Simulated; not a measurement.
# CrTe2: single point, relaxing the atoms and relaxing cell and atoms, part 3 of 4

The task, for CrTe2: 4 runs in a chain (single point, relaxing the atoms and relaxing cell and atoms).

DFT PBE+U, scalar-relativistic, plane waves, PAW, and further levels as typed in the inputs.

**4. Single point: mesh 18×18×11**

It takes the final geometry of step 3: starting moments are set anew.

The input, input.yaml:

```yaml
crystal:
  lattice:
    - [3.93, 0.0, 0.0]
    - [-1.965, 3.4034798369, 0.0]
    - [0.0, 0.0, 6.13]
  atoms:
    - { symbol: Cr, position: [0.0, 0.0, 0.0], spin: 3.0 }
    - { symbol: Te, position: [0.3333333333, 0.6666666667, 0.2491327088] }
    - { symbol: Te, position: [0.6666666667, 0.3333333333, 0.7508672912] }
magnetization:
  spin_polarized: true
scf:
  occupations: { method: fermi_dirac, width: 0.05 }
output:
  forces: true
  stress: true
  populations: true
  eigenstates:
    nscf_kmesh: { grid: [26, 26, 16] }
    top_band: c30
    magnetocrystalline_anisotropy: { directions: [[1, 0, 0], [0, 0, 1]] }
  write_density: true
  write_potential: true
  elf: true
  volumetric_format: npy
hamiltonian:
  hubbard: { sites: [{ species: Cr, l: d, u_eff: 2.0 }] }
  xc: pbe
kpoints:
  mp_grid: { grid: [18, 18, 11] }
```

The run is started by

```
$ dft run input.yaml --threads 4 --pin off --max-ram 8192MiB --backend cpu --events-out ev --progress --plain --runs-dir out
```

The log of the run:

```text
Warning: RAYON_NUM_THREADS=4 ignored (pool sized by the plan → 4); use --threads N
Cr: projections on atomic orbitals take those of the free atom [Ne] 3s2 3p6 3d5 4s1, of charge +0.00 (hamiltonian.pseudopotentials.projection_atoms); the dataset's partial waves leave at most 7.0e-7 of an orbital's norm unspanned inside its sphere
Te: projections on atomic orbitals take those of the free atom [Kr] 4d10 5s2 5p4, of charge +0.00 (hamiltonian.pseudopotentials.projection_atoms); the dataset's partial waves leave at most 7.8e-6 of an orbital's norm unspanned inside its sphere
Engine: dft, aarch64-unknown-linux-gnu
Pseudopotentials: kind: paw
Pseudopotential: Cr, paw, valence charge 14, recommended cutoff 420 eV (normal), Cr.paw
Pseudopotential: Te, paw, valence charge 16, recommended cutoff 420 eV (normal), Te.paw
Functional definition: PBE
  parameter kappa = 0.804
  parameter beta = 0.06672455060314922
  exchange = pbe_x(kappa = kappa, mu = beta*pi^2/3)
  correlation = pbe_c(beta = beta)
Crystal: 3 atoms, lattice volume = 81.993 Å³
Basis set: ecut = 420 eV, 1641 PW (Γ), exchange–correlation on 54×54×90 points (8 copies of the dense FFT grid, shifted against one another)
Bands: 30, of which v1, the nominal top of the filled ones, is band 23 counted from 1 (22 counted from 0)
Symmetry: 12 space group operations
Space group: P-3m1 (ITA 164), of the structure as read, at distance tolerance 4.3e-5 Å
Magnetic group: BNS 164.85 (UNI 1315), of the structure as read, at distance tolerance 4.3e-5 Å
k-points: 357 of 3564
Non-local potential: Cr, projectors of the file, l = 0: 3, l = 1: 2, l = 2: 3, l = 3: 1
Non-local potential: Te, projectors of the file, l = 0: 2, l = 1: 2, l = 2: 2, l = 3: 2
PAW form: soft (Blöchl's): semilocal exchange-correlation on the pseudo side does not see the compensation charge
PAW one-centre angular grid: Cr, 590 points (default); XC on 64 Gauss nodes
PAW one-centre angular grid: Te, 590 points (default); XC on 64 Gauss nodes
Initial density: superposition of atomic densities (chi_scale 0.1, normalization cell)
Starting moments: Σ|m| = 3 μB on 1 of 3 sites
Initial wavefunctions: pseudopotential atomic-orbital guess
Functional: x = pbe(κ = 0.804, μ = 0.2195149727645171), c = pbe(β = 0.06672455060314922)
SCF iter   1: F=—  HF=-17337.537991 eV  |F-HF|=—  |Δ(HF+E_count)|=         —  Δρ=8.27e-2 (↑8.27e-2 ↓3.07e-2)  dr2=1.20e1  dr2_m=8.16e-1  M=2.137 μB ∫|m|=3.143 μB  β_m=0.30  ethr=3.10e-3  ⟨swp⟩=6.4  Hψ=92122  notcnv=0
preconditioner: auto → Kerker (q_TF=auto, 2.478 Å⁻¹)  [metal: Δε(μ)=0.001 eV  Ē_g=8.348 eV  σ=0.050 eV  W_gap=0.00  n_scr=22 (ndim 8)  ℏωp=17.4 eV  f_vac=0.011  D(μ)=3.55/eV (n_scr^D=34)]
spin=Collinear: Kerker preconditioning applied to the charge; magnetization (m = ρ↑ − ρ↓) channel mixes plain (no charge-response kernel on spin).
SCF iter   2: F=—  HF=-17336.680784 eV  |F-HF|=—  |Δ(HF+E_count)|=   8.57e-1  Δρ=2.70e-2 (↑2.70e-2 ↓1.61e-2)  dr2=8.85e-1  dr2_m=2.08e-1  M=2.835 μB ∫|m|=3.917 μB  β_m=1.00  ethr=3.10e-3  ⟨swp⟩=3.0  Hψ=50128  notcnv=0  defer=1189
SCF iter   3: F=—  HF=-17336.818485 eV  |F-HF|=—  |Δ(HF+E_count)|=   1.38e-1  Δρ=7.98e-3 (↑7.98e-3 ↓7.19e-3)  dr2=2.39e-1  dr2_m=3.87e-3  M=2.733 μB ∫|m|=4.104 μB  β_m=1.00  ethr=1.92e-3  ⟨swp⟩=2.2  Hψ=30750  notcnv=0  defer=1165
SCF iter   4: F=—  HF=-17336.880580 eV  |F-HF|=—  |Δ(HF+E_count)|=   6.21e-2  Δρ=6.94e-3 (↑6.94e-3 ↓3.49e-3)  dr2=7.47e-2  dr2_m=3.10e-3  M=2.688 μB ∫|m|=4.143 μB  β_m=0.30  ethr=5.19e-4  ⟨swp⟩=2.7  Hψ=41002  notcnv=0  defer=1166
Mixer restart at iter 4: flushing history
spin-set hold released at iteration 4 (site moments contracting): the magnetisation degrees of freedom join the quasi-Newton model from the next iteration; the mixer history was flushed
SCF iter   5: F=—  HF=-17336.908422 eV  |F-HF|=—  |Δ(HF+E_count)|=   2.78e-2  Δρ=3.26e-3 (↑3.26e-3 ↓1.21e-3)  dr2=3.76e-2  dr2_m=2.13e-3  M=2.736 μB ∫|m|=4.194 μB  β_m=0.38  ethr=1.62e-4  ⟨swp⟩=2.2  Hψ=40144  notcnv=0  defer=1172
SCF iter   6: F=—  HF=-17336.933845 eV  |F-HF|=—  |Δ(HF+E_count)|=   2.54e-2  Δρ=1.72e-3 (↑1.72e-3 ↓9.73e-4)  dr2=1.79e-2  dr2_m=6.66e-4  M=2.735 μB ∫|m|=4.188 μB  β_m=0.69  ethr=8.18e-5  ⟨swp⟩=1.5  Hψ=24110  notcnv=0  defer=1170
SCF iter   7: F=—  HF=-17336.954294 eV  |F-HF|=—  |Δ(HF+E_count)|=   2.04e-2  Δρ=1.11e-3 (↑1.11e-3 ↓4.05e-4)  dr2=2.73e-3  dr2_m=1.66e-4  M=2.738 μB ∫|m|=4.173 μB  β_m=0.84  ethr=3.89e-5  ⟨swp⟩=2.0  Hψ=27157  notcnv=0  defer=1170
SCF iter   8: F=—  HF=-17336.954478 eV  |F-HF|=—  |Δ(HF+E_count)|=   1.84e-4  Δρ=2.19e-4 (↑1.57e-4 ↓2.19e-4)  dr2=4.69e-4  dr2_m=3.90e-6  M=2.743 μB ∫|m|=4.161 μB  β_m=0.91  ethr=5.93e-6  ⟨swp⟩=2.0  Hψ=25300  notcnv=0  defer=1170
SCF iter   9: F=—  HF=-17336.954564 eV  |F-HF|=—  |Δ(HF+E_count)|=   8.56e-5  Δρ=4.25e-4 (↑4.25e-4 ↓1.90e-4)  dr2=4.86e-4  dr2_m=1.21e-5  M=2.744 μB ∫|m|=4.157 μB  β_m=0.96  ethr=1.02e-6  ⟨swp⟩=2.0  Hψ=25392  notcnv=0  defer=1170
SCF iter  10: F=—  HF=-17336.954533 eV  |F-HF|=—  |Δ(HF+E_count)|=   3.01e-5  Δρ=3.25e-5 (↑2.95e-5 ↓3.25e-5)  dr2=3.72e-6  dr2_m=2.71e-7  M=2.742 μB ∫|m|=4.153 μB  β_m=0.89  ethr=1.02e-6  ⟨swp⟩=1.5  Hψ=21497  notcnv=0  defer=1170
SCF iter  11: F=—  HF=-17336.954535 eV  |F-HF|=—  |Δ(HF+E_count)|=   1.75e-6  Δρ=2.19e-5 (↑1.68e-5 ↓2.19e-5)  dr2=9.32e-7  dr2_m=1.79e-7  M=2.742 μB ∫|m|=4.153 μB  β_m=0.95  ethr=8.09e-9  ⟨swp⟩=2.0  Hψ=34715  notcnv=0  defer=1171
SCF iter  12: F=—  HF=-17336.954536 eV  |F-HF|=—  |Δ(HF+E_count)|=   1.17e-6  Δρ=2.45e-5 (↑2.45e-5 ↓7.83e-6)  dr2=1.22e-6  dr2_m=6.10e-8  M=2.742 μB ∫|m|=4.154 μB  β_m=0.97  ethr=2.03e-9  ⟨swp⟩=2.0  Hψ=25946  notcnv=0  defer=1171
SCF iter  13: F=-17336.954536 eV  HF=-17336.954536 eV  |F-HF|=2.70e-9  |Δ(HF+E_count)|=   1.16e-7  Δρ=2.26e-6 (↑2.26e-6 ↓1.44e-6)  dr2=1.33e-8  dr2_m=9.27e-10  M=2.742 μB ∫|m|=4.154 μB  ethr=2.17e-10  ⟨swp⟩=12.4  Hψ=143058  notcnv=0
SCF 1 converged in 13 iterations: F = -17336.954536 eV  dr2 = 1.33e-8
NSCF: frozen V_eff on 1022 k-points
Magnetocrystalline anisotropy: 0 of 1022 k-points coupled
Magnetocrystalline anisotropy: 64 of 1022 k-points coupled
Magnetocrystalline anisotropy: 128 of 1022 k-points coupled
Magnetocrystalline anisotropy: 192 of 1022 k-points coupled
Magnetocrystalline anisotropy: 256 of 1022 k-points coupled
Magnetocrystalline anisotropy: 320 of 1022 k-points coupled
Magnetocrystalline anisotropy: 384 of 1022 k-points coupled
Magnetocrystalline anisotropy: 448 of 1022 k-points coupled
Magnetocrystalline anisotropy: 512 of 1022 k-points coupled
Magnetocrystalline anisotropy: 576 of 1022 k-points coupled
Magnetocrystalline anisotropy: 640 of 1022 k-points coupled
Magnetocrystalline anisotropy: 704 of 1022 k-points coupled
Magnetocrystalline anisotropy: 768 of 1022 k-points coupled
Magnetocrystalline anisotropy: 832 of 1022 k-points coupled
Magnetocrystalline anisotropy: 896 of 1022 k-points coupled
Magnetocrystalline anisotropy: 960 of 1022 k-points coupled
Magnetocrystalline anisotropy: 1022 of 1022 k-points coupled
SCF converged after 13 iterations
Magnetization: 2.7420 μB (24.3710 up, 21.6290 down)
Absolute magnetization: 4.1583 μB (∫|ρ↑−ρ↓|, with the PAW one-centre terms)
Spin contamination: 0.4380 ħ² per cell (⟨S²⟩ above its minimum at these occupations)
Per-site moments (μB) at R_I (Å): [(3.170124723399616, 1.1282149839153808), (-0.2145086296701486, 1.1282149839153808), (-0.21450862967014886, 1.128214983915381)]
Free energy (F): -17336.954536 eV
Harris-Foulkes:  -17336.954536 eV  (|F-HF|=2.70e-9)
Internal energy: -17336.942345 eV  (E = F + TS)
E sigma→0 (E₀):  -17336.948441 eV
Entropy (-TS):   -0.012191 eV (-4.064 meV/atom)
Fermi energy:    9.235605 eV
--- Per-component energies (eV) ---
  E_band       = -765.043075
  E_kinetic    = 702.029209
  E_local      = -4521.582277  (includes V_loc(G=0)·N_el)
  E_nonlocal   = -536.690998
  E_hartree    = 2491.506130
  E_xc         = -386.328409
  E_vxc        = -383.794980  (∫ρ·V_xc dr)
  E_hubbard    = 1.124556  (on-site DFT+U / exact-exchange correction)
  E_vhub       = -2.702570  (the Hubbard potential's part of the band-sum identity)
  E_paw        = -10523.881647  (= ΣΔE_a)
  E_vpaw       = -1005.314368  (= ΣTr[D̂ρ^β])
  E_aug_tail   = 0.000010  (compensation charges beyond the density's cutoff)
  E_ewald      = -4563.118918
  E_smearing   = -0.012191  (= −TS)
  E_closure    = -0.000000  (closes the sum)
  Σ components = -17336.954536   (vs F -17336.954536, Δ=0.00e0)
--- Forces (eV/Å), atoms counted from 1 ---
  atom   1  Cr    -0.00000000    -0.00000000     0.00000000
  atom   2  Te     0.00000000     0.00000000     0.00229046
  atom   3  Te     0.00000000    -0.00000000    -0.00229046
  max |Σ_I F_I| component: 1.58e-30 eV/Å
--- Stress (GPa, compression-positive) ---
       -0.062800      -0.000000      -0.000000
       -0.000000      -0.062800       0.000000
        0.000000       0.000000       0.066215
  P = ⅓ Tr σ = -0.0198 GPa (-0.198 kbar)
--- Band table (eV; the first three rows and the last of 714) ---
  k-point 0 ↑: bands = ["-63.0303", "-34.4085", "-34.3984", "-34.3984", "-26.9835", "-26.9835", "-26.9772", "-26.9772", "-26.9738", "-26.9717", "-26.9717", "-26.9717", "-26.9685", "-26.9685", "-2.6784", "-0.8091", "4.4030", "6.5528", "6.5528", "7.5158", "7.5158", "7.7743", "10.3153", "10.3153", "10.9062", "11.6122", "11.6122", "14.0321", "15.0741", "16.4618"]
  k-point 1 ↑: bands = ["-63.0303", "-34.4085", "-34.3984", "-34.3984", "-26.9833", "-26.9833", "-26.9773", "-26.9773", "-26.9738", "-26.9718", "-26.9718", "-26.9717", "-26.9685", "-26.9685", "-2.6558", "-0.8623", "4.4963", "6.5558", "6.5558", "7.5153", "7.5153", "7.7747", "10.2871", "10.2871", "10.7220", "11.6491", "11.6491", "14.0592", "15.2153", "16.4265"]
  k-point 2 ↑: bands = ["-63.0303", "-34.4085", "-34.3984", "-34.3984", "-26.9829", "-26.9829", "-26.9776", "-26.9776", "-26.9737", "-26.9720", "-26.9720", "-26.9718", "-26.9684", "-26.9684", "-2.5898", "-1.0067", "4.7569", "6.5640", "6.5640", "7.5139", "7.5139", "7.7757", "10.2171", "10.2171", "10.2563", "11.7433", "11.7433", "14.1373", "15.5341", "16.3344"]
  k-point 356 ↓: bands = ["-59.7709", "-31.2095", "-31.1831", "-31.1831", "-27.0285", "-27.0271", "-27.0271", "-27.0249", "-27.0213", "-27.0213", "-27.0210", "-27.0194", "-27.0155", "-27.0155", "-0.9403", "-0.9403", "5.6090", "5.6090", "5.8614", "6.6063", "8.6291", "8.6291", "12.2926", "12.5265", "12.5265", "13.0130", "13.0130", "15.8714", "15.8714", "16.2589"]
Occupation matrices written to <dir>
--- Löwdin populations: 3 sites ---
  site symbol       q [e]    m [muB]
     0     Cr     13.5630     3.5236
     1     Te     16.1309    -0.4053
     2     Te     16.1309    -0.4053
  spilling = 0.003811 (of n_electrons = 46.000000)
```

It took 2.9 min on 4 threads of Arm Neoverse V2, shared host; peak memory 4.8 GiB.

By site:

| atom | moment in the atom's sphere (μB) | Löwdin electrons |
| --- | --- | --- |
| Cr1 | 3.17 | 13.56 |
| Te2 | -0.21 | 16.13 |
| Te3 | -0.21 | 16.13 |

The Löwdin counts miss 0.18 of the 46 electrons, which the atomic orbitals do not span, so they are no charges.

Density in a lattice plane of the grid's cell (edges 3.93 and 6.13 Å, at 0.000 of the third edge), which holds Cr.

Ten even steps from ' ' (0.01 e/Å³) to '@' (22.84 e/Å³):
```
**==..                      ..==
....                          ..
                                
                                
                                
                                
                                
                                
                                
                                
                                
                                
                                
                                
                                
                                
                                
....                          ..
**==..                      ..==
@@##--                      --##
```
Columns run along the first of these edges and rows up along the second, over one cell in 16 and 20 even steps from the bottom left corner. Atoms in the plane (fractional): Cr at (0.00, 0.00).

ELF in the same plane.

Ten even steps from ' ' (0.01) to '@' (0.95):
```
@@%%**--..::::------::::..--**%%
**++--....--==++++++==--....--++
::::..::==++**********++==::..::
....::--++******++******++--::..
....::==++******++******++==::..
....::--++**************++--::..
    ..::==++**********++==::..  
      ..::--==++++++==--::..    
          ..::::::::::..        
            ..........          
          ..::::::::::..        
      ..::--==++++++==--::..    
    ..::==++**********++==::..  
....::--++**************++--::..
....::==++******++******++==::..
....::--++******++******++--::..
::::..::==++**********++==::..::
**++--....--==++++++==--....--++
@@%%**--..::::------::::..--**%%
@@@@%%==....::::::::::....==%%@@
```
Columns run along the first of these edges and rows up along the second, over one cell in 16 and 20 even steps from the bottom left corner. Atoms in the plane (fractional): Cr at (0.00, 0.00).

Both are smooth fields of the valence electrons: close to the nuclei they are not physical.

Spin density (up less down) in a lattice plane of the grid's cell (edges 3.93 and 6.13 Å, at 0.000 of the third edge), which holds Cr.

Ten even steps from '0' (-0.03 e/Å³) to '9' (5.05 e/Å³):
```
6420000000000024
2100000000000001
0000000000000000
0000000000000000
0000000000000000
0000000000000000
0000000000000000
0000000000000000
0000000000000000
0000000000000000
0000000000000000
0000000000000000
0000000000000000
0000000000000000
0000000000000000
0000000000000000
0000000000000000
2100000000000001
6420000000000024
9731000000000137
```
Columns run along the first of these edges and rows up along the second, over one cell in 16 and 20 even steps from the bottom left corner. Atoms in the plane (fractional): Cr at (0.00, 0.00).

The highest ELF values outside the cores: 0.73 beside Te, off the lines to its neighbours, 1.2 Å from Te; 0.70 on the Te–Cr line, 1.3 Å from Te.

(Part 3 of 4 ends here.)
